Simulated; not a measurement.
# BSbPd3: a trial structure relaxed

Aim: relax BSbPd3 from this start, cubic perovskite type (Pm-3m, No. 221), and see where it ends.

Computed with an electronic-structure code (DFT PBE, scalar-relativistic, plane waves, PAW, unless a step's input says otherwise).

1 further run of the same task is left out (it didn't finish).

## 1. Starting point

The structure is cubic, space group Pm-3m (No. 221). Conventional cell: a = 4.181 Å, b = 4.181 Å, c = 4.181 Å, α = 90.00°, β = 90.00°, γ = 90.00°. B (site symmetry m-3m) is surrounded by 12 Pd at 2.96 Å. Sb (site symmetry m-3m) has 6 Pd at 2.09 Å in its first shell of neighbours. Pd (site symmetry 4/mmm) has 2 Sb at 2.09 Å and 4 B at 2.96 Å and 8 Pd at 2.96 Å in its first shell of neighbours.

Structure file:

```
B Sb Pd
1.0
     4.18068    0.00000    0.00000
     0.00000    4.18068    0.00000
     0.00000    0.00000    4.18068
B Sb Pd
1 1 3
Cartesian
  0.0000 0.0000 0.0000
  2.0903 2.0903 2.0903
  0.0000 2.0903 2.0903
  2.0903 0.0000 2.0903
  2.0903 2.0903 0.0000
```

## 2. Probe: one point at the start

The input, input.yaml:

```yaml
crystal:
  lattice:
    - [4.1806778687, 0.0, 0.0]
    - [0.0, 4.1806778687, 0.0]
    - [0.0, 0.0, 4.1806778687]
  atoms:
    - { symbol: B, position: [0.0, 0.0, 0.0] }
    - { symbol: Sb, position: [0.5, 0.5, 0.5] }
    - { symbol: Pd, position: [0.0, 0.5, 0.5] }
    - { symbol: Pd, position: [0.5, 0.0, 0.5] }
    - { symbol: Pd, position: [0.5, 0.5, 0.0] }
basis:
  ecutwfc: 420
kpoints:
  mp_grid: { grid: [4, 4, 4] }
hamiltonian:
  xc: pbe
scf:
  occupations: { method: gaussian, width: 0.1 }
  lower_state_search: "off"
output:
  forces: true
  stress: true
  eigenvalues: true
```

Started as:

```sh
dft run input.yaml --threads 1 --pin off --max-ram 2560MiB --backend cpu --events-out ev --progress --plain --runs-dir out
```

What it wrote, shortened:

```text
[...]
SCF converged after 7 iterations
Free energy (F): -27542.253856 eV
[...]
E sigma→0 (E₀):  -27542.246218 eV
Entropy (-TS):   -0.015277 eV (-3.055 meV/atom)
Fermi energy:    17.684269 eV
[...]
--- Forces (eV/Å), atoms counted from 1 ---
  atom   1  B     -0.00000000    -0.00000000     0.00000000
  atom   2  Sb     0.00000000    -0.00000000    -0.00000000
  atom   3  Pd     0.00000000     0.00000000    -0.00000000
  atom   4  Pd    -0.00000000    -0.00000000     0.00000000
  atom   5  Pd    -0.00000000     0.00000000     0.00000000
[...]
--- Stress (GPa, compression-positive) ---
      108.783511       0.000000       0.000000
        0.000000     108.783511      -0.000000
        0.000000      -0.000000     108.783511
  P = ⅓ Tr σ = 108.7835 GPa (1087.835 kbar)
--- Band table (eV; the first three rows and the last of 10) ---
[...]
```

Run time: 2.1 s. Hardware: 1 thread of Arm Neoverse V1, shared host; peak memory 0.33 GiB.

From the probe: pressure 108.8 GPa, largest force 0.00 eV/Å, gap on this mesh none (metal). With stress or forces this large, a rough relaxation on a coarse mesh goes ahead of the careful one.

## 3. Rough relaxation on the coarse mesh

input.yaml, as its differences from that of step 2:

```diff
@@ -24 +24,6 @@
   eigenvalues: true
+relax:
+  adjacent_minimum: "off"
+  f_tol: 0.04
+  max_steps: 70
+  cell: { stress_tol: 0.4 }
```

Started as:

```sh
dft run input.yaml --threads 1 --pin off --max-ram 2560MiB --backend cpu --events-out ev --progress --plain --runs-dir out
```

What it wrote:

```text
Warning: RAYON_NUM_THREADS=1 ignored (pool sized by the plan → 1); use --threads N
Engine: dft, aarch64-unknown-linux-gnu
Pseudopotentials: kind: paw
Pseudopotential: B, paw, valence charge 3, recommended cutoff 420 eV (normal), B.paw
Pseudopotential: Sb, paw, valence charge 15, recommended cutoff 420 eV (normal), Sb.paw
Pseudopotential: Pd, paw, valence charge 18, recommended cutoff 420 eV (normal), Pd.paw
Functional definition: PBE
  parameter kappa = 0.804
  parameter beta = 0.06672455060314922
  exchange = pbe_x(kappa = kappa, mu = beta*pi^2/3)
  correlation = pbe_c(beta = beta)
Crystal: 5 atoms, lattice volume = 73.070 Å³
Basis set: ecut = 420 eV, 1365 PW (Γ), exchange–correlation on 60×60×60 points (8 copies of the dense FFT grid, shifted against one another)
Bands: 44, of which v1, the nominal top of the filled ones, is band 36 counted from 1 (35 counted from 0)
Symmetry: 48 space group operations
Space group: Pm-3m (ITA 221), of the structure as read, at distance tolerance 4.2e-5 Å
k-points: 10 of 64
Non-local potential: B, projectors of the file, l = 0: 2, l = 1: 2, l = 2: 1
Non-local potential: Sb, projectors of the file, l = 0: 2, l = 1: 2, l = 2: 2, l = 3: 2
Non-local potential: Pd, projectors of the file, l = 0: 2, l = 1: 2, l = 2: 2, l = 3: 1
PAW form: soft (Blöchl's): semilocal exchange-correlation on the pseudo side does not see the compensation charge
PAW one-centre angular grid: B, 110 points (default); XC on 64 Gauss nodes
PAW one-centre angular grid: Sb, 590 points (default); XC on 64 Gauss nodes
PAW one-centre angular grid: Pd, 590 points (default); XC on 64 Gauss nodes
Initial density: superposition of atomic densities (neutral atoms: chi_scale 0, normalization atom), corrected by the library's trained network
Initial wavefunctions: pseudopotential atomic-orbital guess
Functional: x = pbe(κ = 0.804, μ = 0.2195149727645171), c = pbe(β = 0.06672455060314922)
SCF iter   1: F=—  HF=-27542.251850 eV  |F-HF|=—  |Δ(HF+E_count)|=         —  Δρ=4.93e-3  dr2=1.17e-2  ethr=1.77e-3  ⟨swp⟩=7.5  Hψ=1839  notcnv=0
preconditioner: auto → Kerker (q_TF=auto, 2.722 Å⁻¹)  [metal: Δε(μ)=0.029 eV  Ē_g=9.443 eV  σ=0.100 eV  W_gap=0.16  n_scr=26 (ndim 8)  ℏωp=26.8 eV  f_vac=0.000  D(μ)=3.10/eV (n_scr^D=26)]
SCF iter   2: F=—  HF=-27542.254033 eV  |F-HF|=—  |Δ(HF+E_count)|=   2.18e-3  Δρ=2.74e-3  dr2=3.61e-3  ethr=1.62e-5  ⟨swp⟩=2.2  Hψ=805  notcnv=0  defer=2
SCF iter   3: F=—  HF=-27542.253922 eV  |F-HF|=—  |Δ(HF+E_count)|=   1.11e-4  Δρ=7.07e-4  dr2=4.32e-4  ethr=5.01e-6  ⟨swp⟩=2.0  Hψ=651  notcnv=0  defer=2
SCF iter   4: F=—  HF=-27542.253836 eV  |F-HF|=—  |Δ(HF+E_count)|=   8.62e-5  Δρ=2.17e-4  dr2=6.26e-5  ethr=6.00e-7  ⟨swp⟩=2.0  Hψ=598  notcnv=0  defer=2
SCF iter   5: F=—  HF=-27542.253856 eV  |F-HF|=—  |Δ(HF+E_count)|=   2.05e-5  Δρ=8.80e-5  dr2=6.13e-6  ethr=8.70e-8  ⟨swp⟩=2.2  Hψ=583  notcnv=0  defer=2
SCF iter   6: F=—  HF=-27542.253856 eV  |F-HF|=—  |Δ(HF+E_count)|=   1.78e-7  Δρ=2.16e-5  dr2=3.44e-7  ethr=8.51e-9  ⟨swp⟩=2.1  Hψ=619  notcnv=0  defer=2
SCF iter   7: F=-27542.253856 eV  HF=-27542.253856 eV  |F-HF|=5.30e-9  |Δ(HF+E_count)|=   1.23e-7  Δρ=5.03e-6  dr2=1.51e-8  ethr=1.39e-10  ⟨swp⟩=9.2  Hψ=1821  notcnv=0
SCF 1 converged in 7 iterations: F = -27542.253856 eV  dr2 = 1.51e-8
relax step   1: F+E_penalty+E_count = -27542.25385636 eV  Δ(F+E_penalty+E_count) = +0.000e0 eV  max|allowed force component| = 3.601e-28 eV/Å  Δτ_max = 0.0000 Å  P = +108.784 GPa  Ω = 73.070 Å³  (7 SCF iters, dr2 threshold 1.00e-7 eV, accepted)
Crystal: 5 atoms, lattice volume = 84.286 Å³
Basis set: ecut = 420 eV, 1647 PW (Γ), exchange–correlation on 60×60×60 points (8 copies of the dense FFT grid, shifted against one another)
Initial density: handed on by an earlier stage of this run
Initial wavefunctions: those handed on with the density
iter 1 solved again at ethr=4.31e-4 eV; its pass at ethr=3.10e-3 eV (dr2=3.10e-1 eV) is discarded
SCF iter   1: F=—  HF=-27547.835628 eV  |F-HF|=—  |Δ(HF+E_count)|=         —  Δρ=1.37e-2  dr2=3.12e-1  ethr=4.31e-4  ⟨swp⟩=1.1  Hψ=2348  notcnv=0
preconditioner: auto → Kerker (q_TF=auto, 2.658 Å⁻¹)  [metal: Δε(μ)=0.076 eV  Ē_g=8.467 eV  σ=0.100 eV  W_gap=0.38  n_scr=26 (ndim 8)  ℏωp=24.9 eV  f_vac=0.000  D(μ)=3.37/eV (n_scr^D=26)]
SCF iter   2: F=—  HF=-27547.780571 eV  |F-HF|=—  |Δ(HF+E_count)|=   5.51e-2  Δρ=7.28e-3  dr2=5.31e-2  ethr=4.31e-4  ⟨swp⟩=2.0  Hψ=515  notcnv=0
SCF iter   3: F=—  HF=-27547.771724 eV  |F-HF|=—  |Δ(HF+E_count)|=   8.85e-3  Δρ=2.17e-3  dr2=5.44e-3  ethr=7.37e-5  ⟨swp⟩=1.2  Hψ=541  notcnv=0
SCF iter   4: F=—  HF=-27547.771239 eV  |F-HF|=—  |Δ(HF+E_count)|=   4.86e-4  Δρ=7.77e-4  dr2=3.87e-4  ethr=7.56e-6  ⟨swp⟩=1.9  Hψ=557  notcnv=0
SCF iter   5: F=—  HF=-27547.771294 eV  |F-HF|=—  |Δ(HF+E_count)|=   5.56e-5  Δρ=2.09e-4  dr2=6.83e-5  ethr=5.38e-7  ⟨swp⟩=2.1  Hψ=577  notcnv=0
SCF iter   6: F=—  HF=-27547.771292 eV  |F-HF|=—  |Δ(HF+E_count)|=   2.51e-6  Δρ=5.47e-5  dr2=3.38e-6  ethr=9.48e-8  ⟨swp⟩=2.1  Hψ=540  notcnv=0
SCF iter   7: F=-27547.771291 eV  HF=-27547.771291 eV  |F-HF|=2.81e-7  |Δ(HF+E_count)|=   7.41e-7  Δρ=1.82e-5  dr2=4.49e-7  ethr=6.94e-10  ⟨swp⟩=9.8  Hψ=1894  notcnv=0
SCF 2 converged in 7 iterations: F = -27547.771291 eV  dr2 = 4.49e-7
relax step   2: F+E_penalty+E_count = -27547.77129074 eV  Δ(F+E_penalty+E_count) = -5.517e0 eV  max|allowed force component| = 9.729e-30 eV/Å  Δτ_max = 0.0000 Å  P = +55.144 GPa  Ω = 84.286 Å³  energy of the carried Pulay correction = -1.430e-2 eV  (7 SCF iters, dr2 threshold 5.00e-7 eV, accepted)
Crystal: 5 atoms, lattice volume = 96.595 Å³
Basis set: ecut = 420 eV, 1863 PW (Γ), exchange–correlation on 60×60×60 points (8 copies of the dense FFT grid, shifted against one another)
iter 1 solved again at ethr=3.80e-4 eV; its pass at ethr=3.10e-3 eV (dr2=2.74e-1 eV) is discarded
SCF iter   1: F=—  HF=-27550.757795 eV  |F-HF|=—  |Δ(HF+E_count)|=         —  Δρ=1.22e-2  dr2=2.75e-1  ethr=3.80e-4  ⟨swp⟩=1.0  Hψ=2329  notcnv=0
preconditioner: auto → Kerker (q_TF=auto, 2.598 Å⁻¹)  [metal: Δε(μ)=0.029 eV  Ē_g=7.508 eV  σ=0.100 eV  W_gap=0.16  n_scr=26 (ndim 8)  ℏωp=23.3 eV  f_vac=0.000  D(μ)=5.41/eV (n_scr^D=56)]
SCF iter   2: F=—  HF=-27550.721888 eV  |F-HF|=—  |Δ(HF+E_count)|=   3.59e-2  Δρ=6.92e-3  dr2=8.72e-2  ethr=3.80e-4  ⟨swp⟩=1.0  Hψ=440  notcnv=0
SCF iter   3: F=—  HF=-27550.706389 eV  |F-HF|=—  |Δ(HF+E_count)|=   1.55e-2  Δρ=1.44e-3  dr2=3.57e-3  ethr=1.21e-4  ⟨swp⟩=1.4  Hψ=444  notcnv=0
SCF iter   4: F=—  HF=-27550.706617 eV  |F-HF|=—  |Δ(HF+E_count)|=   2.28e-4  Δρ=5.45e-4  dr2=3.38e-4  ethr=4.96e-6  ⟨swp⟩=2.3  Hψ=699  notcnv=0  defer=1
SCF iter   5: F=—  HF=-27550.706370 eV  |F-HF|=—  |Δ(HF+E_count)|=   2.47e-4  Δρ=1.41e-4  dr2=4.00e-5  ethr=4.70e-7  ⟨swp⟩=2.1  Hψ=595  notcnv=0  defer=1
SCF iter   6: F=—  HF=-27550.706368 eV  |F-HF|=—  |Δ(HF+E_count)|=   1.98e-6  Δρ=3.78e-5  dr2=2.10e-6  ethr=5.56e-8  ⟨swp⟩=2.0  Hψ=591  notcnv=0  defer=1
SCF iter   7: F=-27550.706368 eV  HF=-27550.706368 eV  |F-HF|=5.36e-9  |Δ(HF+E_count)|=   1.66e-7  Δρ=9.68e-6  dr2=1.39e-7  ethr=6.94e-10  ⟨swp⟩=8.6  Hψ=1845  notcnv=0
SCF 3 converged in 7 iterations: F = -27550.706368 eV  dr2 = 1.39e-7
relax step   3: F+E_penalty+E_count = -27550.70636771 eV  Δ(F+E_penalty+E_count) = -2.935e0 eV  max|allowed force component| = 1.885e-29 eV/Å  Δτ_max = 0.0000 Å  P = +24.471 GPa  Ω = 96.595 Å³  energy of the carried Pulay correction = -2.785e-2 eV  (7 SCF iters, dr2 threshold 5.00e-7 eV, accepted)
[... 13 lines left out ...]
relax step   4: F+E_penalty+E_count = -27551.79630108 eV  Δ(F+E_penalty+E_count) = -1.090e0 eV  max|allowed force component| = 5.112e-29 eV/Å  Δτ_max = 0.0000 Å  P = +4.668 GPa  Ω = 109.283 Å³  energy of the carried Pulay correction = -3.993e-2 eV  (7 SCF iters, dr2 threshold 5.00e-7 eV, accepted)
[... 12 lines left out ...]
relax step   5: F+E_penalty+E_count = -27551.84718381 eV  Δ(F+E_penalty+E_count) = -5.088e-2 eV  max|allowed force component| = 3.535e-29 eV/Å  Δτ_max = 0.0000 Å  P = +0.340 GPa  Ω = 112.771 Å³  energy of the carried Pulay correction = -4.297e-2 eV  (6 SCF iters, dr2 threshold 5.00e-7 eV, accepted)
[... 12 lines left out ...]
relax step   6: F+E_penalty+E_count = -27552.19198927 eV  Δ(F+E_penalty+E_count) = -3.448e-1 eV  max|allowed force component| = 2.365e-29 eV/Å  Δτ_max = 0.0000 Å  P = +5.617 GPa  Ω = 112.771 Å³  stress off target by 5.62e0 GPa  SCF on the basis re-selected at this cell (its energy is not comparable with the rows above)  (7 SCF iters)
[... 12 lines left out ...]
relax step   7: F+E_penalty+E_count = -27552.30542289 eV  Δ(F+E_penalty+E_count) = -1.134e-1 eV  max|allowed force component| = 2.474e-29 eV/Å  Δτ_max = 0.0000 Å  P = +2.321 GPa  Ω = 117.516 Å³  energy of the carried Pulay correction = -2.119e-3 eV  (6 SCF iters, dr2 threshold 5.00e-7 eV, accepted)
[... 11 lines left out ...]
relax step   8: F+E_penalty+E_count = -27552.33205008 eV  Δ(F+E_penalty+E_count) = -2.663e-2 eV  max|allowed force component| = 1.125e-28 eV/Å  Δτ_max = 0.0000 Å  P = +0.305 GPa  Ω = 121.103 Å³  energy of the carried Pulay correction = -4.226e-3 eV  (6 SCF iters, dr2 threshold 5.00e-7 eV, accepted)
iter 1 solved again at ethr=1.32e-7 eV; its pass at ethr=3.10e-3 eV (dr2=9.51e-5 eV) is discarded
SCF iter   1: F=—  HF=-27552.333507 eV  |F-HF|=—  |Δ(HF+E_count)|=         —  Δρ=2.62e-4  dr2=3.72e-6  ethr=1.32e-7  ⟨swp⟩=3.0  Hψ=2929  notcnv=0
preconditioner: auto → LDOS  [insulator: Δε(μ)=0.201 eV  Ē_g=6.033 eV  σ=0.100 eV  W_gap=0.55  n_scr=26 (ndim 8)  ℏωp=20.8 eV  f_vac=0.016  D(μ)=3.02/eV (n_scr^D=18)  ε∞_Penn≈12.9  β→1.0]
SCF iter   2: F=—  HF=-27552.334564 eV  |F-HF|=—  |Δ(HF+E_count)|=   1.06e-3  Δρ=4.17e-5  dr2=1.53e-6  ethr=5.17e-9  ⟨swp⟩=2.0  Hψ=803  notcnv=0
SCF iter   3: F=—  HF=-27552.334563 eV  |F-HF|=—  |Δ(HF+E_count)|=   6.42e-7  Δρ=2.29e-5  dr2=6.33e-7  ethr=2.13e-9  ⟨swp⟩=2.1  Hψ=794  notcnv=0
SCF iter   4: F=—  HF=-27552.334564 eV  |F-HF|=—  |Δ(HF+E_count)|=   2.41e-7  Δρ=7.83e-6  dr2=7.16e-8  ethr=8.79e-10  ⟨swp⟩=2.4  Hψ=602  notcnv=0
SCF iter   5: F=-27552.334564 eV  HF=-27552.334564 eV  |F-HF|=1.38e-9  |Δ(HF+E_count)|=   3.98e-9  Δρ=1.39e-6  dr2=2.34e-9  ethr=4.44e-12  ⟨swp⟩=5.4  Hψ=2123  notcnv=0
SCF 9 converged in 5 iterations: F = -27552.334564 eV  dr2 = 2.34e-9
relax step   9: F+E_penalty+E_count = -27552.33456370 eV  Δ(F+E_penalty+E_count) = -2.514e-3 eV  max|allowed force component| = 1.636e-28 eV/Å  Δτ_max = 0.0000 Å  P = +0.243 GPa  Ω = 121.103 Å³  stress off target by 2.43e-1 GPa  SCF on the basis re-selected at this cell (its energy is not comparable with the rows above)  (5 SCF iters)
basis re-selected at this cell: Δ(F+E_penalty+E_count) = -2.514e-3 eV, ΔP = -0.062 GPa vs the last step (what re-selecting the basis moved, of the pressure what is left beyond the Pulay correction that the steps carried, after the strain that the cell walked since its last selection, with what the two solves' SCF thresholds leave and, on support functions, any second-order correction that the steps lacked; it is no measure of the basis error at this ecutwfc). This SCF's stress stands 2.43e-1 GPa from its target on what of the cell is left free (relax.cell.stress_tol is 4.00e-1 GPa) and its largest allowed force component is 1.64e-28 eV/Å (relax.f_tol is 4.00e-2 eV/Å): within both
SCF converged after 5 iterations
Free energy (F): -27552.334564 eV
Harris-Foulkes:  -27552.334564 eV  (|F-HF|=1.38e-9)
Internal energy: -27552.319454 eV  (E = F + TS)
E sigma→0 (E₀):  -27552.327009 eV
Entropy (-TS):   -0.015110 eV (-3.022 meV/atom)
Fermi energy:    8.285505 eV
--- Per-component energies (eV) ---
  E_band       = -1170.727837
  E_kinetic    = 1782.057461
  E_local      = -11385.126032  (includes V_loc(G=0)·N_el)
  E_nonlocal   = 1040.363662
  E_hartree    = 4823.185087
  E_xc         = -666.771719
  E_vxc        = -755.909993  (∫ρ·V_xc dr)
  E_paw        = -15912.694913  (= ΣΔE_a)
  E_vpaw       = -1498.489258  (= ΣTr[D̂ρ^β])
  E_aug_tail   = 0.000626  (compensation charges beyond the density's cutoff)
  E_ewald      = -7233.333625
  E_smearing   = -0.015110  (= −TS)
  E_closure    = -0.000000  (closes the sum)
  Σ components = -27552.334564   (vs F -27552.334564, Δ=0.00e0)
--- Forces (eV/Å), atoms counted from 1 ---
  atom   1  B      0.00000000     0.00000000     0.00000000
  atom   2  Sb     0.00000000    -0.00000000    -0.00000000
  atom   3  Pd     0.00000000    -0.00000000    -0.00000000
  atom   4  Pd    -0.00000000     0.00000000     0.00000000
  atom   5  Pd    -0.00000000     0.00000000     0.00000000
  max |Σ_I F_I| component: 1.92e-28 eV/Å
--- Stress (GPa, compression-positive) ---
        0.242503      -0.000000      -0.000000
       -0.000000       0.242503      -0.000000
       -0.000000      -0.000000       0.242503
  P = ⅓ Tr σ = 0.2425 GPa (2.425 kbar)
--- Band table (eV; the first three rows and the last of 10) ---
  k-point 0: bands = ["-75.1421", "-75.1405", "-75.1405", "-41.3388", "-41.3388", "-41.3388", "-40.7047", "-40.7047", "-40.7047", "-40.7028", "-40.7028", "-40.7028", "-20.4240", "-20.4240", "-20.3125", "-20.3125", "-20.3125", "-2.4769", "3.1707", "5.5221", "5.5221", "5.5221", "6.2383", "6.2383", "6.4858", "6.4858", "6.7043", "6.7043", "6.7043", "7.1264", "7.1264", "7.1264", "7.1470", "7.1470", "7.1470", "7.4560", "7.6495", "10.0075", "10.0075", "10.0075", "11.8848", "11.8848", "13.4046", "16.7443"]
  k-point 1: bands = ["-75.1419", "-75.1407", "-75.1405", "-41.3413", "-41.3388", "-41.3388", "-40.7048", "-40.7044", "-40.7044", "-40.7031", "-40.7031", "-40.7028", "-20.4240", "-20.4084", "-20.3125", "-20.3113", "-20.3113", "-2.2490", "3.2364", "4.5923", "5.3901", "5.3901", "5.5494", "6.2097", "6.2097", "6.2444", "6.3081", "6.6454", "6.9065", "7.0625", "7.0625", "7.0888", "7.1472", "7.5295", "7.8443", "8.0193", "8.0193", "9.9372", "10.1012", "10.1012", "12.0160", "12.9218", "14.6187", "15.3829"]
  k-point 2: bands = ["-75.1416", "-75.1409", "-75.1405", "-41.3438", "-41.3387", "-41.3387", "-40.7048", "-40.7039", "-40.7039", "-40.7037", "-40.7037", "-40.7028", "-20.4240", "-20.3928", "-20.3125", "-20.3101", "-20.3101", "-1.9743", "3.0017", "3.9775", "5.2408", "5.2408", "5.5781", "5.9782", "6.0487", "6.0487", "6.2497", "6.8873", "6.9140", "7.0027", "7.0027", "7.0498", "7.1473", "7.3287", "7.9261", "8.6743", "8.6743", "9.8908", "10.0883", "10.0883", "12.2124", "13.6607", "14.4461", "15.6811"]
  k-point 9: bands = ["-75.1409", "-75.1409", "-75.1409", "-41.3588", "-41.3363", "-41.3363", "-40.7109", "-40.7109", "-40.7109", "-40.6970", "-40.6970", "-40.6970", "-20.3768", "-20.3768", "-20.3078", "-20.3078", "-20.3078", "-0.7254", "3.0323", "3.0323", "3.0323", "3.6254", "6.1378", "6.1378", "6.1378", "6.3119", "6.3119", "6.3119", "7.1588", "7.3097", "7.3097", "7.4119", "7.4119", "7.4119", "8.2957", "8.2957", "8.2957", "9.2593", "9.2593", "9.2593", "13.7456", "13.7456", "13.7456", "18.4100"]
--- Relaxed structure (7 steps of the walk, 7 accepted, 2 SCFs on fresh bases) ---
  F+E_penalty+E_count = -27552.33456370 eV   max|allowed force component| = 1.636e-28 eV/Å   (the final SCF, on the basis selected at the relaxed cell)
  cell:  # Å, volume = 121.1034 Å³
    - [4.947496516183864, -4.503867422030568e-34, 4.493836536903551e-34]
    - [5.767758948034691e-34, 4.947496516183863, -7.703719777548943e-34]
    - [7.061743129419865e-34, -7.703719777548943e-34, 4.947496516183864]
  atoms:
    - { symbol: B, position: [6.142321109595776e-35, -1.3513106441053054e-34, 6.14232110967596e-36] }
    - { symbol: Sb, position: [0.49999999999999994, 0.49999999999999994, 0.49999999999999994] }
    - { symbol: Pd, position: [-3.838950693419653e-35, 0.49999999999999994, 0.49999999999999994] }
    - { symbol: Pd, position: [0.49999999999999994, 4.1460667489720677e-35, 0.49999999999999994] }
    - { symbol: Pd, position: [0.49999999999999994, 0.49999999999999994, 2.1498123883401488e-35] }
```

It took 26 s on 1 thread of Arm Neoverse V1, shared host; peak memory 0.4 GiB.

Relaxation path:

| step | E - E(step 1) (eV/cell) | largest force component (eV/Å) | pressure (GPa) | volume (Å³) |
| --- | --- | --- | --- | --- |
| 1 | 0.0000 | 0.0000 | 108.78 | 73.07 |
| 2 | -5.5174 | 0.0000 | 55.14 | 84.29 |
| 3 | -8.4525 | 0.0000 | 24.47 | 96.59 |
| 4 | -9.5424 | 0.0000 | 4.67 | 109.28 |
| 5 | -9.5933 | 0.0000 | 0.34 | 112.77 |
| 6 | -9.9381 | 0.0000 | 5.62 | 112.77 |
| 7 | -10.0516 | 0.0000 | 2.32 | 117.52 |
| 8 | -10.0782 | 0.0000 | 0.30 | 121.10 |
| 9 | -10.0807 | 0.0000 | 0.24 | 121.10 |

Step 1 is the start. Steps 6, 9 each repeat the geometry before them on a plane-wave basis chosen anew, so the energy can jump there without any move.

|  | before | after | change |
| --- | --- | --- | --- |
| a (Å) | 4.181 | 4.947 | +18.3 % |
| b (Å) | 4.181 | 4.947 | +18.3 % |
| c (Å) | 4.181 | 4.947 | +18.3 % |
| volume (Å³/atom) | 14.61 | 24.22 | +65.7 % |
| shortest distance (Å) | 2.090 | 2.474 | +18.3 % |
| space group (0.01 Å) | Pm-3m | Pm-3m | same |

Forces and stress were held to the start's 48 operations: a distortion of lower symmetry was not tested.

(Part 1 of 2 ends here.)
